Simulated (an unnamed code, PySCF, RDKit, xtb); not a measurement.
# Solving SnSiHClF2, step by step, part 2 of 2

Task: start from the formula SnSiHClF2, draw up candidate structures, narrow them down in stages, and characterise the one that lies lowest at 298.15 K.

xtb, the unnamed code and PySCF; isolated molecules. The steps go on from the part before.

## 10. c080a at MP2/def2-TZVPP

Contents of input.yaml:

```yaml
crystal:
  periodic: [false, false, false]
  atoms:
    - {symbol: Cl, position_ang: [2.631923, 1.760568, -3.549842]}
    - {symbol: F, position_ang: [-0.638399, -0.354531, -0.479263]}
    - {symbol: F, position_ang: [0.730286, 1.814981, -0.045549]}
    - {symbol: Si, position_ang: [0.287889, 0.766844, -1.214840]}
    - {symbol: Sn, position_ang: [2.613283, -0.189960, -2.136899]}
    - {symbol: H, position_ang: [-0.598764, 1.503595, -2.163660]}
basis:
  gaussian: {orbitals: def2-TZVPP}
correlation: {method: mp2, frozen_orbitals: {Si: 5, F: 1, Cl: 5, Sn: 4, H: 0}}
```

On the command line:

```sh
$ dft run input.yaml --threads 1 --pin off --max-ram 2610MiB --events-out events.jsonl --progress --plain --runs-dir runs
```

The log of the run:

```text
Warning: RAYON_NUM_THREADS=1 ignored (pool sized by the plan → 1); use --threads N
Functional definition: HF
  name "HF"
  exchange = exact_x
  correlation = 0
1465 factors; integrals over basis functions are off by at most 6.2e-4 eV
mean field evaluation 1: about -31603.6382 eV, gradient 3.9e1 eV
mean field evaluation 2: about -31603.8491 eV, gradient 4.0e1 eV
mean field evaluation 4: about -31607.1499 eV, gradient 2.8e0 eV
mean field evaluation 8: about -31607.2207 eV, gradient 3.3e-1 eV
mean field evaluation 16: about -31607.2216 eV, gradient 2.8e-6 eV
mean field -31607.22162173 eV, -1161.5439704542 hartree, gradient 2.8e-6 eV, S^2 0.000000; 0 other end points of the search recorded, 0 dependent functions left out; unrestricted orbitals would lower it
16 core orbitals not correlated: weight in the atoms' cores, before any rotation towards them, 1.000 or more for the frozen orbitals, at most 0.000 for the correlated occupied ones
reference -31607.22162173 eV, -1161.5439704542 hartree; 20, 20 occupied and 174, 174 virtual orbitals, 1465 factors
second order -29.94861990 eV of doubles, -0.00000000 eV of singles
Total energy: -31637.17024163 eV, -1162.6445619357 hartree
```

Run time: 7.2 s. Hardware: 1 thread of Intel Xeon 6975P-C (Granite Rapids), shared host.

## 11. c807a at CCSD(T)/def2-SVP

Contents of input.yaml:

```yaml
crystal:
  periodic: [false, false, false]
  atoms:
    - {symbol: Cl, position_ang: [3.173878, 1.451242, 2.878494]}
    - {symbol: F, position_ang: [0.908024, 0.391575, 0.172682]}
    - {symbol: F, position_ang: [3.360137, -0.439575, -0.231942]}
    - {symbol: Si, position_ang: [2.347089, 0.812520, -0.459662]}
    - {symbol: Sn, position_ang: [3.272669, 2.901109, 0.968791]}
    - {symbol: H, position_ang: [2.137037, 0.910863, -1.938421]}
basis:
  gaussian:
    orbitals: def2-SVP
correlation:
  method: ccsd_t
  frozen_orbitals: {Si: 5, F: 1, Cl: 5, Sn: 4, H: 0}
```

On the command line:

```sh
$ dft run input.yaml --threads 1 --pin off --max-ram 2610MiB --events-out events.jsonl --progress --plain --runs-dir runs
```

The log of the run, shortened:

```text
Warning: RAYON_NUM_THREADS=1 ignored (pool sized by the plan → 1); use --threads N
Functional definition: HF
  name "HF"
[...]
972 factors; integrals over basis functions are off by at most 1.0e-3 eV
[...]
mean field -31592.49946180 eV, -1161.0029410558 hartree, gradient 3.4e-6 eV, S^2 0.000000; 0 other end points of the search recorded, 0 dependent functions left out
16 core orbitals not correlated: weight in the atoms' cores, before any rotation towards them, 1.000 or more for the frozen orbitals, at most 0.000 for the correlated occupied ones
reference -31592.49946180 eV, -1161.0029410558 hartree; 20, 20 occupied and 59, 59 virtual orbitals, 972 factors
second order -18.35420565 eV of doubles, -0.00000000 eV of singles
cycle   1  -18.78563664 eV  change   -4.3e-1 eV  update   1.1e-1
[...]
cycle  10  -19.35573707 eV  change   -3.7e-5 eV  update   2.6e-5
perturbative correction -0.40841996 eV, -0.0150091568 hartree
Total energy: -31612.26361883 eV, -1161.7292604301 hartree
```

Wall time 8.7 s (1 thread of Intel Xeon 6975P-C (Granite Rapids), shared host).

For c080a, c807a, c977a the log finds that unrestricted Hartree-Fock orbitals lie lower, a sign to watch the closed-shell reference there.

## 12. Putting it together

Energies in kcal/mol from c080a; G adds the thermal terms to the CCSD(T)/def2-SVP + MP2/def2-TZVPP - MP2/def2-SVP energy. The columns left of the relaxed level are at the tight-binding geometries.

| label | SMILES | spin | GFN2-xTB | HF/STO-3G | r2SCAN-D4/def2-SVP | r2SCAN-D4/def2-SVP, relaxed | HF/def2-SVP | MP2/def2-SVP | CCSD(T)/def2-SVP + MP2/def2-TZVPP - MP2/def2-SVP | G | share at equilibrium | T1 |
| --- | --- | --- | --- | --- | --- | --- | --- | --- | --- | --- | --- | --- |
| c080a | F[SiH](F)[Sn][Cl] | singlet | 0.0 | 0.0 | 0.0 | 0.0 | 0.0 | 0.0 | 0.0 | 0.0 | 94.5 % | 0.013 |
| c807a | F[SiH](F)[Sn][Cl] | singlet | 2.4 | 3.8 | 2.8 | 1.4 | 1.9 | 1.5 | 1.5 | 1.7 | 5.5 % | 0.013 |
| c977a | F[Si](F)(Cl)[SnH] | singlet | 21.8 | 11.9 | 4.6 | 6.4 | 6.9 | 4.9 | 5.3 | 5.4 | < 0.1 % | 0.012 |

Lowest found: c080a, `F[SiH](F)[Sn][Cl]`, a singlet of point group C1. Bond lengths: F2–Si4 1.630 Å, F3–Si4 1.631 Å, Cl1–Sn5 2.409 Å, Si4–Sn5 2.678 Å, Si4–H6 1.493 Å. Angles: F2–Si4–F3 105.8°, F2–Si4–Sn5 113.8°, F3–Si4–Sn5 103.9°, Cl1–Sn5–Si4 85.4°, F2–Si4–H6 106.8°, F3–Si4–H6 107.4°, Sn5–Si4–H6 118.2°.

```xyz
6

Cl    2.6319    1.7606   -3.5498
F    -0.6384   -0.3545   -0.4793
F     0.7303    1.8150   -0.0455
Si    0.2879    0.7668   -1.2148
Sn    2.6133   -0.1900   -2.1369
H    -0.5988    1.5036   -2.1637
```

## 13. Density, orbitals and dipole (PBE0/def2-TZVPD)

Contents of input.yaml:

```yaml
crystal:
  periodic: [false, false, false]
  atoms:
    - {symbol: Cl, position_ang: [2.631923, 1.760568, -3.549842]}
    - {symbol: F, position_ang: [-0.638399, -0.354531, -0.479263]}
    - {symbol: F, position_ang: [0.730286, 1.814981, -0.045549]}
    - {symbol: Si, position_ang: [0.287889, 0.766844, -1.214840]}
    - {symbol: Sn, position_ang: [2.613283, -0.189960, -2.136899]}
    - {symbol: H, position_ang: [-0.598764, 1.503595, -2.163660]}
basis:
  gaussian:
    orbitals: def2-TZVPD
output: {forces: true, orbitals: {seedname: orbitals}}
hamiltonian:
  xc: pbe0
```

On the command line:

```sh
$ dft run input.yaml --threads 1 --pin off --max-ram 2610MiB --events-out events.jsonl --progress --plain --runs-dir runs
```

The log of the run, shortened:

```text
Warning: RAYON_NUM_THREADS=1 ignored (pool sized by the plan → 1); use --threads N
Functional definition: PBE0
  name "PBE0"
[...]
1537 factors; their error is unknown
[...]
mean field -31677.33917154 eV, -1164.1207428823 hartree, gradient 4.4e-5 eV, S^2 0.000000; 0 other end points of the search recorded, 0 dependent functions left out
[...]
reference -31677.33922356 eV, -1164.1207447942 hartree; 36, 36 occupied and 198, 198 virtual orbitals, 1537 factors
Total energy: -31677.33922356 eV, -1164.1207447942 hartree
Atom 0 at     2.631923     1.760568    -3.549842 Å, force     0.022068    -0.279626     0.175334 eV/Å
Atom 1 at    -0.638399    -0.354531    -0.479263 Å, force     0.445571     0.586890    -0.371647 eV/Å
Atom 2 at     0.730286     1.814981    -0.045549 Å, force    -0.281259    -0.513825    -0.572964 eV/Å
Atom 3 at     0.287889     0.766844    -1.214840 Å, force    -0.244152    -0.007044     0.855202 eV/Å
Atom 4 at     2.613283    -0.189960    -2.136899 Å, force     0.004963     0.273168    -0.213348 eV/Å
Atom 5 at    -0.598764     1.503595    -2.163660 Å, force     0.052810    -0.059563     0.127422 eV/Å
Dipole moment:     0.278847    -0.528362    -0.094399 e Å
```

Wall time 11 s (1 thread of Intel Xeon 6975P-C (Granite Rapids), shared host); peak memory 0.72 GiB.

## 14. Frequencies after a tight-binding relaxation (GFN2-xTB)

Contents of start.xyz:

```xyz
6
c080a
Cl     2.631923     1.760568    -3.549842
F     -0.638399    -0.354531    -0.479263
F      0.730286     1.814981    -0.045549
Si     0.287889     0.766844    -1.214840
Sn     2.613283    -0.189960    -2.136899
H     -0.598764     1.503595    -2.163660
```

On the command line:

```sh
$ xtb start.xyz --gfn 2 --ohess tight
```

The log of the run, shortened:

```text
* xtb version 6.7.1
[...]
          :  # basis functions                  39          :
[...]
          :  # electrons                        30          :
[...]
          :  Hamiltonian                  GFN2-xTB          :
[...]
          :  net charge                          0          :
          :  unpaired electrons                  0          :
[...]
   *** convergence criteria satisfied after 16 iterations ***
[...]
   *** GEOMETRY OPTIMIZATION CONVERGED AFTER 48 ITERATIONS ***
[...]
   *** convergence criteria satisfied after 3 iterations ***
[...]
         ::                     SUMMARY                     ::
         :::::::::::::::::::::::::::::::::::::::::::::::::::::
         :: total energy             -18.564019345510 Eh    ::
         :: gradient norm              0.000141225500 Eh/a0 ::
         :: HOMO-LUMO gap              2.082960480086 eV    ::
         ::.................................................::
         :: SCC energy               -18.595201473746 Eh    ::
         :: -> isotropic ES            0.035910219990 Eh    ::
         :: -> anisotropic ES          0.002333259510 Eh    ::
         :: -> anisotropic XC         -0.003552799786 Eh    ::
         :: -> dispersion             -0.004843525779 Eh    ::
         :: repulsion energy           0.031182128236 Eh    ::
         :: add. restraining           0.000000000000 Eh    ::
         :: total charge               0.000000000000 e     ::
         :::::::::::::::::::::::::::::::::::::::::::::::::::::
[...]
        15        2.0000           -0.3726099             -10.1392 (HOMO)
        16                         -0.2960625              -8.0563 (LUMO)
[...]
     #   Z          covCN         q      C6AA      α(0)
     1  17 Cl       0.806    -0.203   105.433    15.708
     2   9 F        0.705    -0.299    12.325     4.145
     3   9 F        0.705    -0.300    12.338     4.147
     4  14 Si       3.203     0.532   137.797    24.649
     5  50 Sn       1.683     0.318   451.423    45.681
     6   1 H        0.917    -0.047     4.013     3.133
[...]
          | TOTAL ENERGY              -18.564019345510 Eh   |
          | TOTAL ENTHALPY            -18.541303696282 Eh   |
          | TOTAL FREE ENERGY         -18.585622774578 Eh   |
          | GRADIENT NORM               0.000141198386 Eh/α |
[...]
```

## 15. Electronic excitations (TD-B3LYP/def2-SVPD)

An in-house driver calls PySCF's response routines at TD-B3LYP/def2-SVPD; it has no typed input.

The log of the run:

```text
coarse grid: 33832 points
cycle   1  E = -1160.7359961599  dE = -1.927e+01  |g| = 2.992e+00  |ddm| = 9.573e+00
cycle   2  E = -1095.6956854898  dE =  6.504e+01  |g| = 8.614e+00  |ddm| = 4.669e+01
cycle   3  E = -1163.9990381776  dE = -6.830e+01  |g| = 9.423e-01  |ddm| = 4.595e+01
cycle   4  E = -1163.4919020746  dE =  5.071e-01  |g| = 1.452e+00  |ddm| = 2.474e+00
cycle   5  E = -1164.1262631647  dE = -6.344e-01  |g| = 3.676e-01  |ddm| = 1.588e+00
cycle   6  E = -1164.1662513156  dE = -3.999e-02  |g| = 2.461e-01  |ddm| = 8.825e-01
cycle   7  E = -1164.1839278462  dE = -1.768e-02  |g| = 8.500e-02  |ddm| = 3.794e-01
cycle   8  E = -1164.1850678705  dE = -1.140e-03  |g| = 1.990e-02  |ddm| = 9.841e-02
cycle   9  E = -1164.1851644427  dE = -9.657e-05  |g| = 7.783e-03  |ddm| = 2.915e-02
cycle  10  E = -1164.1851753353  dE = -1.089e-05  |g| = 3.225e-03  |ddm| = 9.493e-03
cycle  11  E = -1164.1851772896  dE = -1.954e-06  |g| = 5.635e-04  |ddm| = 3.099e-03
final grid: 66296 points
cycle  12  E = -1164.1851968465  dE =  1.514e-08  |g| = 7.594e-04  |ddm| = 2.973e-03
cycle  13  E = -1164.1851965872  dE =  2.593e-07  |g| = 1.238e-03  |ddm| = 2.531e-03
cycle  14  E = -1164.1851970301  dE = -4.429e-07  |g| = 8.297e-05  |ddm| = 1.489e-03
cycle  15  E = -1164.1851970322  dE = -2.089e-09  |g| = 1.845e-05  |ddm| = 1.328e-04
cycle  16  E = -1164.1851970323  dE = -8.026e-11  |g| = 5.106e-06  |ddm| = 2.541e-05
converged SCF energy = -1164.1851970323

Static polarisability (au): isotropic 85.710, principal 63.242 91.547 102.341

Singlet excitations
state   eV       nm        f      main configurations
  1   1.9540    634.5   0.00251   H->L 1.00
  2   4.0987    302.5   0.00112   H-1->L 0.94
  3   4.1088    301.8   0.00880   H->L+1 0.96
  4   4.4482    278.7   0.01309   H-3->L 0.96
  5   4.5528    272.3   0.02538   H-2->L 0.90
  6   5.8151    213.2   0.34197   H->L+2 0.75
  7   6.0174    206.0   0.05698   H->L+3 0.82
  8   6.0470    205.0   0.00895   H-4->L 0.92

Triplet excitations (Tamm-Dancoff, eV): 1.3585 3.5024 3.7972
```

The roots found:

```csv
excited state,energy (eV),strength
1,1.954,0.0025
2,4.099,0.0011
3,4.109,0.0088
4,4.448,0.0131
5,4.553,0.0254
6,5.815,0.3420
7,6.017,0.0570
8,6.047,0.0089
```

## 16. The cation at the same geometry (PBE0/def2-TZVPD)

Contents of input.yaml:

```yaml
crystal:
  periodic: [false, false, false]
  atoms:
    - symbol: Cl
      position_ang: [2.631923, 1.760568, -3.549842]
    - symbol: F
      position_ang: [-0.638399, -0.354531, -0.479263]
    - symbol: F
      position_ang: [0.730286, 1.814981, -0.045549]
    - symbol: Si
      position_ang: [0.287889, 0.766844, -1.214840]
    - symbol: Sn
      position_ang: [2.613283, -0.189960, -2.136899]
    - symbol: H
      position_ang: [-0.598764, 1.503595, -2.163660]
basis:
  gaussian:
    orbitals: def2-TZVPD
total_charge: 1
magnetization:
  spin_polarized: true
  initial_magnetization: 1
hamiltonian:
  xc: {name: PBE0}
```

On the command line:

```sh
$ dft run input.yaml --threads 1 --pin off --max-ram 2610MiB --events-out events.jsonl --progress --plain --runs-dir runs
```

The log of the run:

```text
Warning: RAYON_NUM_THREADS=1 ignored (pool sized by the plan → 1); use --threads N
Functional definition: PBE0
  name "PBE0"
  parameter a = 0.25
  parameter kappa = 0.804
  parameter beta = 0.06672455060314922
  exchange = (1 - a)*pbe_x(kappa = kappa, mu = beta*pi^2/3) + a*exact_x
  correlation = pbe_c(beta = beta)
1537 factors; their error is unknown
mean field evaluation 1: about -31655.8383 eV, gradient 6.0e1 eV
mean field evaluation 2: about -31502.6932 eV, gradient 1.8e2 eV
mean field evaluation 4: about -31667.0246 eV, gradient 1.7e1 eV
mean field evaluation 8: about -31668.3810 eV, gradient 3.2e-1 eV
mean field evaluation 16: about -31668.5086 eV, gradient 1.7e-3 eV
mean field -31668.50860382 eV, -1163.7962255044 hartree, gradient 6.1e-5 eV, S^2 0.757740; 0 other end points of the search recorded, 0 dependent functions left out
reference -31668.50865983 eV, -1163.7962275627 hartree; 36, 35 occupied and 198, 199 virtual orbitals, 1537 factors
Total energy: -31668.50865983 eV, -1163.7962275627 hartree
```

Run time: 17 s. Hardware: 1 thread of Intel Xeon 6975P-C (Granite Rapids), shared host; peak memory 0.62 GiB.

Difference from the parent: 8.83 eV.

## 17. The anion at the same geometry (PBE0/def2-TZVPD)

Contents of input.yaml:

```yaml
basis:
  gaussian:
    orbitals: def2-TZVPD
crystal:
  periodic: [false, false, false]
  atoms:
    - {symbol: Cl, position_ang: [2.631923, 1.760568, -3.549842]}
    - {symbol: F, position_ang: [-0.638399, -0.354531, -0.479263]}
    - {symbol: F, position_ang: [0.730286, 1.814981, -0.045549]}
    - {symbol: Si, position_ang: [0.287889, 0.766844, -1.214840]}
    - {symbol: Sn, position_ang: [2.613283, -0.189960, -2.136899]}
    - {symbol: H, position_ang: [-0.598764, 1.503595, -2.163660]}
total_charge: -1
hamiltonian:
  xc: pbe0
magnetization:
  spin_polarized: true
  initial_magnetization: 1
scf:
  lower_state_search: off
```

On the command line:

```sh
$ dft run input.yaml --threads 1 --pin off --max-ram 2610MiB --events-out events.jsonl --progress --plain --runs-dir runs
```

The log of the run, shortened:

```text
Warning: RAYON_NUM_THREADS=1 ignored (pool sized by the plan → 1); use --threads N
Functional definition: PBE0
  name "PBE0"
[...]
1537 factors; their error is unknown
[...]
mean field -31679.27926772 eV, -1164.1920401021 hartree, gradient 8.3e-6 eV, S^2 0.754549; 0 other end points of the search recorded, 0 dependent functions left out
reference -31679.27931205 eV, -1164.1920417311 hartree; 37, 36 occupied and 197, 198 virtual orbitals, 1537 factors
Total energy: -31679.27931205 eV, -1164.1920417311 hartree
Checks for a lower state left out: stability, starts, cluster_reference, orbital_swaps, neighbouring_geometries, increment
```

It took 11 s on 1 thread of Intel Xeon 6975P-C (Granite Rapids), shared host.

Parent less the species with the added electron: 1.94 eV.

## 18. The triplet at the same geometry (PBE0/def2-TZVPD)

input.yaml, as its differences from that of step 17:

```diff
@@ -1,4 +1 @@
-basis:
-  gaussian:
-    orbitals: def2-TZVPD
 crystal:
@@ -12,9 +9,9 @@
     - {symbol: H, position_ang: [-0.598764, 1.503595, -2.163660]}
-total_charge: -1
-hamiltonian:
-  xc: pbe0
+basis:
+  gaussian:
+    orbitals: def2-TZVPD
 magnetization:
   spin_polarized: true
-  initial_magnetization: 1
-scf:
-  lower_state_search: off
+  initial_magnetization: 2
+hamiltonian:
+  xc: {name: PBE0}
```

On the command line:

```sh
$ dft run input.yaml --threads 1 --pin off --max-ram 2610MiB --events-out events.jsonl --progress --plain --runs-dir runs
```

The log of the run:

```text
Warning: RAYON_NUM_THREADS=1 ignored (pool sized by the plan → 1); use --threads N
Functional definition: PBE0
  name "PBE0"
  parameter a = 0.25
  parameter kappa = 0.804
  parameter beta = 0.06672455060314922
  exchange = (1 - a)*pbe_x(kappa = kappa, mu = beta*pi^2/3) + a*exact_x
  correlation = pbe_c(beta = beta)
1537 factors; their error is unknown
mean field evaluation 1: about -31672.3764 eV, gradient 3.2e1 eV
mean field evaluation 2: about -31665.5943 eV, gradient 5.7e1 eV
mean field evaluation 4: about -31675.7968 eV, gradient 1.9e0 eV
mean field evaluation 8: about -31675.8159 eV, gradient 1.0e-1 eV
mean field evaluation 16: about -31675.9408 eV, gradient 5.0e-4 eV
mean field -31675.94083044 eV, -1164.0693547948 hartree, gradient 4.4e-5 eV, S^2 2.007021; 0 other end points of the search recorded, 0 dependent functions left out
reference -31675.94088267 eV, -1164.0693567141 hartree; 37, 35 occupied and 197, 199 virtual orbitals, 1537 factors
Total energy: -31675.94088267 eV, -1164.0693567141 hartree
```

It took 14 s on 1 thread of Intel Xeon 6975P-C (Granite Rapids), shared host; peak memory 0.62 GiB.

It lies 1.40 eV above the singlet.

## 19. Results

This closing draws on all 2 parts.

| quantity | value |
| --- | --- |
| lowest structure found | F[SiH](F)[Sn][Cl], singlet, C1 |
| next finalist | F[SiH](F)[Sn][Cl], singlet, 1.7 kcal/mol higher in G |
| share at equilibrium, among the finalists | 94.5 % |
| funnel | 30 starts, 24 minima at GFN2-xTB, 17 screening runs, 5 relaxed, 3 ranked |
| harmonic wavenumbers, lowest and highest (r2SCAN-D4/def2-SVP) | 27 and 2211 cm⁻¹ |
| rotational constants, same geometry | 0.07792, 0.0328, 0.02614 cm⁻¹ |
| dipole moment (PBE0/def2-TZVPD) | 2.91 D |
| HOMO energy (PBE0/def2-TZVPD) | -6.92 eV |
| LUMO energy (PBE0/def2-TZVPD) | -3.65 eV |
| HOMO–LUMO gap (PBE0/def2-TZVPD) | 3.27 eV |
| lowest excitation (TD-B3LYP/def2-SVPD) | 1.95 eV (f = 0.003) |
| strongest of the states computed, same level | 5.82 eV (f = 0.342) |
| lowest triplet excitation, same level, Tamm-Dancoff | 1.36 eV |
| vertical ionisation energy | 8.83 eV |
| vertical electron affinity | 1.94 eV |
| vertical triplet less singlet | +1.40 eV |

What this shows: The search ends on `F[SiH](F)[Sn][Cl]`. The next finalist is drawn with the same bonds. GFN2-xTB, HF/STO-3G, r2SCAN-D4/def2-SVP, r2SCAN-D4/def2-SVP, relaxed, HF/def2-SVP and MP2/def2-SVP already put its bonding pattern lowest among the structures in one piece. Spin-orbit coupling, which matters for elements this heavy, is left out. One minimum inside the window was never screened. The search is not exhaustive (a finite list of starts, one conformer a finalist), so a lower isomer can't be ruled out. Patterns outside the rules of the enumeration were met only by chance.
